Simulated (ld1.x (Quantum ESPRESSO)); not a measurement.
**A PAW potential for copper, from input to tests**

Aim: build the potential from the settings below, then test how well it stands in for the atom: other configurations, scattering, ghost states and the plane-wave cutoff that it needs.

Program: ld1.x (Quantum ESPRESSO) 7.5. Reference atom: PBE, scalar-relativistic, spherical and spin-unpolarised. All values are calculated.

## 1. Starting point

The settings as typed:

```
element                 : copper (Cu, Z = 29)
type                    : PAW
frozen core             : [Ne] 3s2
valence charge          : 17
reference configuration : 3p6 3d10 4s0 4p0 (charge +1)
partial waves           : 4s (bound, empty): rcut 1.80, rcutus 1.90 bohr; 4s channel at 0.55 Ry: rcut 1.80, rcutus 1.90 bohr; 3p (bound): rcut 1.10, rcutus 1.30 bohr; 4p (bound, empty): rcut 1.10, rcutus 1.30 bohr; 3d (bound): rcut 0.70, rcutus 0.85 bohr; 3d channel at 2.15 Ry: rcut 0.70, rcutus 0.85 bohr
local potential         : all-electron potential smoothed inside 0.95 bohr (lloc = -1)
core correction         : Bessel-smoothed model core inside 0.60 bohr
augmentation charge     : BESSEL, radius 0.80 bohr
```

The outer shells as boxes (Hund's rule for the drawing; the calculation is spin-unpolarised):

```
[Ne] core
3s [↑↓]
3p [↑↓][↑↓][↑↓]
3d [↑↓][↑↓][↑↓][↑↓][↑↓]
4s [  ]
4p [  ][  ][  ]
```

The nodes and maxima of the atom's own shells, from an earlier all-electron run, set the scale for the radii.

All-electron outer shells of the reference configuration (PBE, scalar-relativistic, ld1.x):

| shell | level (eV) | outermost node (bohr) | outermost maximum (bohr) |
| --- | --- | --- | --- |
| 2p | -925.37 | – | 0.16 |
| 3s | -123.32 | 0.29 | 0.61 |
| 3p | -80.79 | 0.26 | 0.62 |
| 3d | -13.66 | – | 0.60 |
| 4s | -11.89 | 0.89 | 2.13 |
| 4p | -6.55 | 0.97 | 2.81 |

## 2. Generating the potential

File Cu.in:

```
 &input
   title='Cu', zed=29., rel=1, dft='PBE', iswitch=3,
   config='[Ar] 3d10 4s0 4p0',
   nld=3, rlderiv=2.05, eminld=-8.0, emaxld=5.0, deld=0.04
 /
 &inputp
   pseudotype=3, lpaw=.true., tm=.true., lloc=-1, rcloc=0.95,
   nlcc=.true., new_core_ps=.true., rcore=0.60,
   which_augfun='BESSEL', rmatch_augfun=0.80,
   file_pseudopw='Cu.UPF', file_wfcaegen='ae.wfc', file_wfcncgen='nc.wfc', file_beta='beta', file_chi='chi', file_wfcusgen='us.wfc'
 /
6
4S  1  0   0.00   0.00  1.80  1.90  0.0
4S  1  0   0.00   0.55  1.80  1.90  0.0
3P  2  1   6.00   0.00  1.10  1.30  0.0
4P  3  1   0.00   0.00  1.10  1.30  0.0
3D  3  2  10.00   0.00  0.70  0.85  0.0
3D  3  2   0.00   2.15  0.70  0.85  0.0
 &test
   configts(1)='3p6 3d10 4s0 4p0'
 /
```

Started as:

```bash
ld1.x < Cu.in > Cu.out
```

Output in Cu.out (without the banner and most projector matrices):

```text
     Program LD1 v.7.5
     --------------------------- All-electron run ----------------------------

     Cu
     scalar relativistic calculation

     atomic number is 29.00
     dft =PBE   lsd =0 sic =0 latt =0  beta=0.20 tr2=1.0E-14
     Exchange-correlation= PBE
                           (   1   4   3   4   0   0   0)
     mesh =1199 r(mesh) = 100.25372 a.u. xmin = -7.00 dx = 0.01250
     1 Ry =  13.60569312 eV, c = 137.03599908

     n l     nl                  e(Ry)          e(Ha)          e(eV)
     1 0     1S 1( 2.00)      -651.1838      -325.5919     -8859.8063
     2 0     2S 1( 2.00)       -78.7058       -39.3529     -1070.8472
     2 1     2P 1( 6.00)       -68.0136       -34.0068      -925.3720
     3 0     3S 1( 2.00)        -9.0640        -4.5320      -123.3220
     3 1     3P 1( 6.00)        -5.9383        -2.9691       -80.7940
     3 2     3D 1(10.00)        -1.0039        -0.5019       -13.6584
     4 0     4S 1( 0.00)        -0.8741        -0.4370       -11.8926
     4 1     4P 1( 0.00)        -0.4814        -0.2407        -6.5500

     final scf error:  3.3E-15 reached in  29 iterations

     Etot =   -3309.102669 Ry,   -1654.551334 Ha,  -45022.635421 eV

     Ekin =    3358.342954 Ry,    1679.171477 Ha,   45692.583628 eV
     Encl =   -7950.462563 Ry,   -3975.231281 Ha, -108171.553814 eV
     Eh   =    1417.782233 Ry,     708.891117 Ha,   19289.909984 eV
     Exc  =    -134.765293 Ry,     -67.382646 Ha,   -1833.575218 eV

     normalization and overlap integrals

     s(1S/1S) =  1.000000  <r> =   0.0521  <r2> =    0.0037  r(max) =   0.0341
     s(2S/2S) =  1.000000  <r> =   0.2352  <r2> =    0.0653  r(max) =   0.1960
     s(2P/2P) =  1.000000  <r> =   0.2064  <r2> =    0.0523  r(max) =   0.1585
     s(3S/3S) =  1.000000  <r> =   0.7127  <r2> =    0.5876  r(max) =   0.6112
     s(3P/3P) =  1.000000  <r> =   0.7505  <r2> =    0.6670  r(max) =   0.6189
     s(3D/3D) =  1.000000  <r> =   1.0148  <r2> =    1.4229  r(max) =   0.6036
     s(4S/4S) =  1.000000  <r> =   2.5964  <r2> =    7.7782  r(max) =   2.1334
     s(4P/4P) =  1.000000  <r> =   3.4484  <r2> =   13.8362  r(max) =   2.8087

     ------------------------ End of All-electron run ------------------------

     --------------------- Generating PAW atomic setup --------------------

      Generating local potential from pseudized AE potential:
      Matching radius rcloc =   0.9500

      Local pseudo, rcloc= 0.959 Estimated cut-off energy=    26.81 Ry

      Computing core charge for nlcc:

       r > 0.60 : true rho core
      Core charge pseudized with two Bessel functions
      Integrated core pseudo-charge :   2.84
      Wfc-us  4S rcutus= 1.883  Estimated cut-off energy=    12.03 Ry
      Wfc-us  4S rcutus= 1.883  Estimated cut-off energy=    14.09 Ry
      Wfc-us  3P rcutus= 1.294  Estimated cut-off energy=    50.56 Ry
      Wfc-us  4P rcutus= 1.294  Estimated cut-off energy=    95.22 Ry
      Wfc-us  3D rcutus= 0.846  Estimated cut-off energy=   158.04 Ry
      Wfc-us  3D rcutus= 0.846  Estimated cut-off energy=   172.30 Ry

     Required augmentation: BESSEL   radius:    0.800000
     Suggested rho cutoff for augmentation: 153.33 Ry

     Estimated PAW energy = -397.386891 Ryd

     The PAW screened D coefficients
     0.74007     0.89632     0.00000     0.00000     0.00000     0.00000
     0.89632     1.08799     0.00000     0.00000     0.00000     0.00000
     0.00000     0.00000    -2.50138     0.65394     0.00000     0.00000
     0.00000     0.00000     0.65394     0.08566     0.00000     0.00000
     0.00000     0.00000     0.00000     0.00000    -3.12760    -2.29829
     0.00000     0.00000     0.00000     0.00000    -2.29829    -1.65522

     The PAW descreened D coefficients (US)
    -0.57075    -0.76671     0.00000     0.00000     0.00000     0.00000
    -0.76671    -0.99998     0.00000     0.00000     0.00000     0.00000
     0.00000     0.00000     8.60241    -1.32577     0.00000     0.00000
     0.00000     0.00000    -1.32577    -1.81716     0.00000     0.00000
     0.00000     0.00000     0.00000     0.00000     0.31488     0.59499
     0.00000     0.00000     0.00000     0.00000     0.59499     0.76598

     ------------------- End of pseudopotential generation -------------------

     [... the all-electron block is printed once more ...]


     Computing logarithmic derivative in   2.04209
     Computing logarithmic derivative in   2.04209
     Computing the partial wave expansion
     R is outside the sphere for l=    0 j= 0.00
     R is outside the sphere for l=    0 j= 0.00
     R is outside the sphere for l=    1 j= 0.00
     R is outside the sphere for l=    1 j= 0.00
     R is outside the sphere for l=    2 j= 0.00
     R is outside the sphere for l=    2 j= 0.00

     ---------------------- Testing the pseudopotential ----------------------

     Cu
     scalar relativistic calculation

     atomic number is 29.00   valence charge is 17.00
     dft = SLA  PW   PBX  PBC   lsd =0 sic =0 latt =0  beta=0.20 tr2=1.0E-14
     mesh =1199 r(mesh) = 100.25372 xmin = -7.00 dx = 0.01250

     n l     nl             e AE (Ry)        e PS (Ry)    De AE-PS (Ry)
     2 1     3P   1( 6.00)       -5.93825       -5.93826        0.00001
     3 2     3D   1(10.00)       -1.00387       -1.00388        0.00001
     1 0     4S   1( 0.00)       -0.87409       -0.87409        0.00001
     3 1     4P   1( 0.00)       -0.48142       -0.48141       -0.00000

     eps = 4.9E-15  iter =  7

     Etot =   -3309.102669 Ry,   -1654.551334 Ha,  -45022.635421 eV
     Etotps =  -397.386882 Ry,    -198.693441 Ha,   -5406.723963 eV

     Ekin =     368.646283 Ry,     184.323142 Ha,    5015.688204 eV
     Encl =    -895.055448 Ry,    -447.527724 Ha,  -12177.849759 eV
     Ehrt =     263.787531 Ry,     131.893765 Ha,    3589.012191 eV
     Ecxc =    -134.765247 Ry,     -67.382624 Ha,   -1833.574599 eV
     (Ecc =      -4.692515 Ry,      -2.346258 Ha,     -63.844922 eV)

     ---------------------- End of pseudopotential test ----------------------
```

It took 4.4 s on 1 thread, shared host. This counts the later configuration tests of the new file too.

Partial waves on a coarse radial grid (AE all-electron, PS pseudo):

| r (bohr) | 3d AE | 3d PS |
| --- | --- | --- |
| 0.095 | 0.0926 | 0.0147 |
| 0.190 | 0.3566 | 0.1057 |
| 0.285 | 0.6270 | 0.2984 |
| 0.380 | 0.8222 | 0.5508 |
| 0.475 | 0.9333 | 0.7824 |
| 0.570 | 0.9757 | 0.9257 |
| 0.665 | 0.9711 | 0.9662 |
| 0.760 | 0.9381 | 0.9391 |
| 0.855 | 0.8901 | 0.8901 |
| 0.950 | 0.8351 | 0.8351 |
| 1.045 | 0.7783 | 0.7783 |
| 1.140 | 0.7224 | 0.7224 |
| 1.235 | 0.6689 | 0.6689 |
| 1.330 | 0.6184 | 0.6184 |
| 1.425 | 0.5714 | 0.5714 |
| 1.520 | 0.5278 | 0.5278 |
| 1.615 | 0.4875 | 0.4875 |
| 1.710 | 0.4502 | 0.4502 |
| 1.805 | 0.4159 | 0.4159 |
| 1.900 | 0.3842 | 0.3842 |
| 1.995 | 0.3550 | 0.3550 |
| 2.090 | 0.3280 | 0.3280 |
| 2.185 | 0.3031 | 0.3031 |
| 2.280 | 0.2801 | 0.2801 |
| 2.375 | 0.2589 | 0.2589 |
| 2.470 | 0.2393 | 0.2393 |

## 3. Configuration tests

File Cu.test.in:

```
 &input
   title='Cu', zed=29., rel=1, dft='PBE', iswitch=2,
   config='[Ar] 3d10 4s0 4p0'
 /
 &test
   file_pseudo='Cu.UPF', nconf=8,
   configts(1)='3p6 3d10 4s0 4p0',
   configts(2)='3p6 3d10 4s1 4p0',
   configts(3)='3p6 3d9 4s0 4p0',
   configts(4)='3p6 3d8 4s0 4p0',
   configts(5)='3p6 3d10 4s0 4p1',
   configts(6)='3p6 3d9 4s1 4p1',
   configts(7)='3p6 3d10 4s0.5 4p0',
   configts(8)='3p5 3d10 4s1 4p0'
 /
```

Started as:

```bash
ld1.x < Cu.test.in > Cu.test.out
```

Cu.test.out, the pseudopotential blocks:

```text
     ---------------------- Testing the pseudopotential ----------------------

     Cu
     scalar relativistic calculation

     atomic number is 29.00   valence charge is 17.00
     dft =SLA  PW   PBX  PBC   lsd =0 sic =0 latt =0  beta=0.20 tr2=1.0E-14
     mesh =1199 r(mesh) = 100.25372 xmin = -7.00 dx = 0.01250

     n l     nl             e AE (Ry)        e PS (Ry)    De AE-PS (Ry)
     2 1     3P   1( 6.00)       -5.93825       -5.93826        0.00001
     3 2     3D   1(10.00)       -1.00387       -1.00388        0.00001
     1 0     4S   1( 0.00)       -0.87409       -0.87409        0.00001
     3 1     4P   1( 0.00)       -0.48142       -0.48141       -0.00000

     eps = 6.8E-15  iter =  7

     Etot =   -3309.102669 Ry,   -1654.551334 Ha,  -45022.635421 eV
     Etotps =  -397.386882 Ry,    -198.693441 Ha,   -5406.723963 eV

     Ekin =     368.646282 Ry,     184.323141 Ha,    5015.688177 eV
     Encl =    -895.055447 Ry,    -447.527723 Ha,  -12177.849733 eV
     Ehrt =     263.787531 Ry,     131.893765 Ha,    3589.012192 eV
     Ecxc =    -134.765247 Ry,     -67.382624 Ha,   -1833.574599 eV
     (Ecc =      -4.692515 Ry,      -2.346258 Ha,     -63.844922 eV)

     ---------------------- End of pseudopotential test ----------------------

     ---------------------- Testing the pseudopotential ----------------------

     Cu
     [...]
     n l     nl             e AE (Ry)        e PS (Ry)    De AE-PS (Ry)
     2 1     3P   1( 6.00)       -5.30241       -5.30500        0.00259
     3 2     3D   1(10.00)       -0.37027       -0.36999       -0.00028
     1 0     4S   1( 1.00)       -0.33878       -0.33869       -0.00009
     3 1     4P   1( 0.00)       -0.05121       -0.05154        0.00033

     eps = 5.4E-15  iter = 24

     Etot =   -3309.701531 Ry,   -1654.850765 Ha,  -45030.783357 eV
     Etotps =  -397.986027 Ry,    -198.993014 Ha,   -5414.875754 eV
     dEtot_ae =      -0.598862 Ry
     dEtot_ps =      -0.599146 Ry,   Delta E=       0.000283 Ry

     [...]
     ---------------------- End of pseudopotential test ----------------------

     ---------------------- Testing the pseudopotential ----------------------

     Cu
     [...]
     n l     nl             e AE (Ry)        e PS (Ry)    De AE-PS (Ry)
     2 1     3P   1( 6.00)       -7.17487       -7.18041        0.00554  !
     3 2     3D   1( 9.00)       -2.17762       -2.18926        0.01164  !
     1 0     4S   1( 0.00)       -1.64243       -1.64931        0.00688  !
     3 1     4P   1( 0.00)       -1.12816       -1.13105        0.00289

     eps = 4.2E-15  iter = 19

     Etot =   -3307.534761 Ry,   -1653.767381 Ha,  -45001.302955 eV
     Etotps =  -395.814869 Ry,    -197.907434 Ha,   -5385.335640 eV
     dEtot_ae =       1.567907 Ry
     dEtot_ps =       1.572013 Ry,   Delta E=      -0.004106 Ry

     [...]
     ---------------------- End of pseudopotential test ----------------------

     ---------------------- Testing the pseudopotential ----------------------

     Cu
     [...]
     n l     nl             e AE (Ry)        e PS (Ry)    De AE-PS (Ry)
     2 1     3P   1( 6.00)       -8.65850       -8.69079        0.03230  !
     3 2     3D   1( 8.00)       -3.59499       -3.65106        0.05607  !
     1 0     4S   1( 0.00)       -2.53770       -2.56891        0.03121  !
     3 1     4P   1( 0.00)       -1.91536       -1.93900        0.02363  !

     eps = 4.8E-15  iter = 15

     Etot =   -3304.666857 Ry,   -1652.333428 Ha,  -44962.283127 eV
     Etotps =  -392.916552 Ry,    -196.458276 Ha,   -5345.902031 eV
     dEtot_ae =       4.435812 Ry
     dEtot_ps =       4.470330 Ry,   Delta E=      -0.034518 Ry

     [...]
     ---------------------- End of pseudopotential test ----------------------

     ---------------------- Testing the pseudopotential ----------------------

     Cu
     [...]
     n l     nl             e AE (Ry)        e PS (Ry)    De AE-PS (Ry)
     2 1     3P   1( 6.00)       -5.46003       -5.46038        0.00035
     3 2     3D   1(10.00)       -0.52571       -0.52612        0.00041
     1 0     4S   1( 0.00)       -0.44612       -0.44621        0.00009
     3 1     4P   1( 1.00)       -0.12603       -0.12606        0.00002

     eps = 9.2E-15  iter = 17

     Etot =   -3309.397502 Ry,   -1654.698751 Ha,  -45026.646836 eV
     Etotps =  -397.681752 Ry,    -198.840876 Ha,   -5410.735882 eV
     dEtot_ae =      -0.294834 Ry
     dEtot_ps =      -0.294871 Ry,   Delta E=       0.000037 Ry

     [...]
     ---------------------- End of pseudopotential test ----------------------

     ---------------------- Testing the pseudopotential ----------------------

     Cu
     [...]
     n l     nl             e AE (Ry)        e PS (Ry)    De AE-PS (Ry)
     2 1     3P   1( 6.00)       -5.83772       -5.83605       -0.00168
     3 2     3D   1( 9.00)       -0.85163       -0.85192        0.00029
     1 0     4S   1( 1.00)       -0.52491       -0.52671        0.00180
     3 1     4P   1( 1.00)       -0.15499       -0.15457       -0.00042

     eps = 7.8E-15  iter = 25

     Etot =   -3309.200967 Ry,   -1654.600483 Ha,  -45023.972836 eV
     Etotps =  -397.485974 Ry,    -198.742987 Ha,   -5408.072181 eV
     dEtot_ae =      -0.098298 Ry
     dEtot_ps =      -0.099092 Ry,   Delta E=       0.000794 Ry

     [...]
     ---------------------- End of pseudopotential test ----------------------

     ---------------------- Testing the pseudopotential ----------------------

     Cu
     [...]
     n l     nl             e AE (Ry)        e PS (Ry)    De AE-PS (Ry)
     2 1     3P   1( 6.00)       -5.60357       -5.60460        0.00104
     3 2     3D   1(10.00)       -0.67108       -0.67062       -0.00046
     1 0     4S   1( 0.50)       -0.59517       -0.59509       -0.00008
     3 1     4P   1( 0.00)       -0.25132       -0.25143        0.00011

     eps = 3.4E-16  iter = 21

     Etot =   -3309.469123 Ry,   -1654.734561 Ha,  -45027.621283 eV
     Etotps =  -397.753521 Ry,    -198.876760 Ha,   -5411.712344 eV
     dEtot_ae =      -0.366454 Ry
     dEtot_ps =      -0.366639 Ry,   Delta E=       0.000185 Ry

     [...]
     ---------------------- End of pseudopotential test ----------------------
```

1 test gave no usable energy difference (3p5 3d10 4s1 4p0); the test run stopped with "negative rho".

Energies count from the reference configuration 3p6 3d10 4s0 4p0; the error is all-electron less pseudo. The frozen-core shift comes from a second all-electron run, not shown, with the core orbitals held at their reference shape; it is that run's ΔE less the relaxed one.

| valence configuration | charge | ΔE all-electron (eV) | error AE − PS (meV) | frozen-core shift (meV) |
| --- | --- | --- | --- | --- |
| 3p6 3d10 4s1 4p0 | 0 | -8.148 | +3.9 | -0.9 |
| 3p6 3d9 4s0 4p0 | +2 | 21.332 | -56 | +7.1 |
| 3p6 3d8 4s0 4p0 | +3 | 60.352 | -470 | +63 |
| 3p6 3d10 4s0 4p1 | 0 | -4.011 | +0.5 | -0.5 |
| 3p6 3d9 4s1 4p1 | 0 | -1.337 | +11 | +7.9 |
| 3p6 3d10 4s0.5 4p0 | +0.5 | -4.986 | +2.5 | -0.7 |

## 4. Does it scatter like the atom?

Taken from the files of the generation run. The phase is arctan(r·u′/u) with u = r·R, unwrapped, with energies in Ry. A pole is an energy at which the radial function vanishes at the test radius. The pseudo phase is shifted by a multiple of π to meet the all-electron one at the reference energy. Levels narrower than the energy grid can be missing from the poles. Left out: p, where the overlap operator is not positive , so their phases aren't trusted. The last column is the largest difference on the grid between −1 and +1 Ry.

| channel | radius (bohr) | reference (Ry) | poles AE | poles PS | window around the reference with phases within 0.05 rad (Ry) | largest difference near zero (rad) |
| --- | --- | --- | --- | --- | --- | --- |
| s | 2.04 | -0.87 | 3.03 | 3.01 | the whole range | 0.000 |
| d | 2.04 | -1.00 | -0.72 | -0.72 | the whole range | 0.000 |

Phases (rad) along the scan:

| E (Ry) | d AE | d PS | s AE | s PS |
| --- | --- | --- | --- | --- |
| -8.00 | 1.396 | 1.396 | 1.382 | 1.376 |
| -7.52 | 1.390 | 1.390 | 1.372 | 1.368 |
| -7.04 | 1.384 | 1.384 | 1.362 | 1.359 |
| -6.56 | 1.377 | 1.377 | 1.351 | 1.349 |
| -6.08 | 1.369 | 1.369 | 1.339 | 1.337 |
| -5.60 | 1.361 | 1.361 | 1.325 | 1.324 |
| -5.12 | 1.350 | 1.350 | 1.308 | 1.307 |
| -4.64 | 1.338 | 1.338 | 1.288 | 1.287 |
| -4.16 | 1.324 | 1.324 | 1.263 | 1.262 |
| -3.68 | 1.306 | 1.306 | 1.231 | 1.231 |
| -3.20 | 1.283 | 1.283 | 1.189 | 1.188 |
| -2.72 | 1.251 | 1.251 | 1.129 | 1.129 |
| -2.24 | 1.199 | 1.199 | 1.039 | 1.038 |
| -1.76 | 1.091 | 1.091 | 0.889 | 0.888 |
| -1.28 | 0.554 | 0.554 | 0.608 | 0.608 |
| -0.80 | -1.493 | -1.493 | 0.069 | 0.069 |
| -0.32 | -1.757 | -1.757 | -0.603 | -0.603 |
| 0.16 | -1.868 | -1.868 | -1.023 | -1.023 |
| 0.64 | -1.968 | -1.968 | -1.238 | -1.238 |
| 1.12 | -2.098 | -2.098 | -1.361 | -1.361 |
| 1.60 | -2.306 | -2.306 | -1.439 | -1.439 |
| 2.08 | -2.697 | -2.697 | -1.494 | -1.495 |
| 2.56 | -3.349 | -3.349 | -1.537 | -1.538 |
| 3.04 | -3.925 | -3.925 | -1.571 | -1.573 |
| 3.52 | -4.236 | -4.236 | -1.601 | -1.603 |
| 4.00 | -4.402 | -4.402 | -1.629 | -1.632 |
| 4.48 | -4.503 | -4.503 | -1.655 | -1.661 |
| 4.96 | -4.571 | -4.570 | -1.682 | -1.691 |

## 5. Plane-wave convergence, by spherical Bessel functions

A separate test, outside the generator: the pseudo-atom's Hamiltonian at the reference potential is diagonalised in spherical Bessel functions j_l(qr) that vanish at 20 bohr, with q² up to the cutoff.

No cutoffs are read. The overlap operator is not positive in p (lowest eigenvalue -3.945), so the test is not defined there. Ghost test: ghost state, bound below the all-electron valence or empty levels of the same l: s at -199.7 eV (p not tested).

## 6. What came out

| quantity | value |
| --- | --- |
| cutoffs | not determined |
| bound ghosts | s at -199.72 eV |
| largest test error (AE − PS) | -470 meV, for 3p6 3d8 4s0 4p0 (1 test unsolved) |
| largest phase difference near zero energy, channels read | 0.000 rad |
| lowest eigenvalue of the overlap (Bessel basis) | -3.945 (p) |

**Reading.** A bound ghost (s) makes it unfit for use: electrons can fall into a state that the atom doesn't have. The overlap operator is not positive definite in p, so a plane-wave run would break down once the basis is large enough. By total energies transferability is poor: the largest error is 470 meV on 60.4 eV, for 3p6 3d8 4s0 4p0. That test lies far up in energy; among those under 40 eV, nearer to bonding, the largest error is 56 meV. Freezing the core alone would shift it much less, so the error comes from the pseudisation. No cutoffs are read. Near zero energy the phases of the channels with partial waves that could be evaluated agree within 0.001 rad.
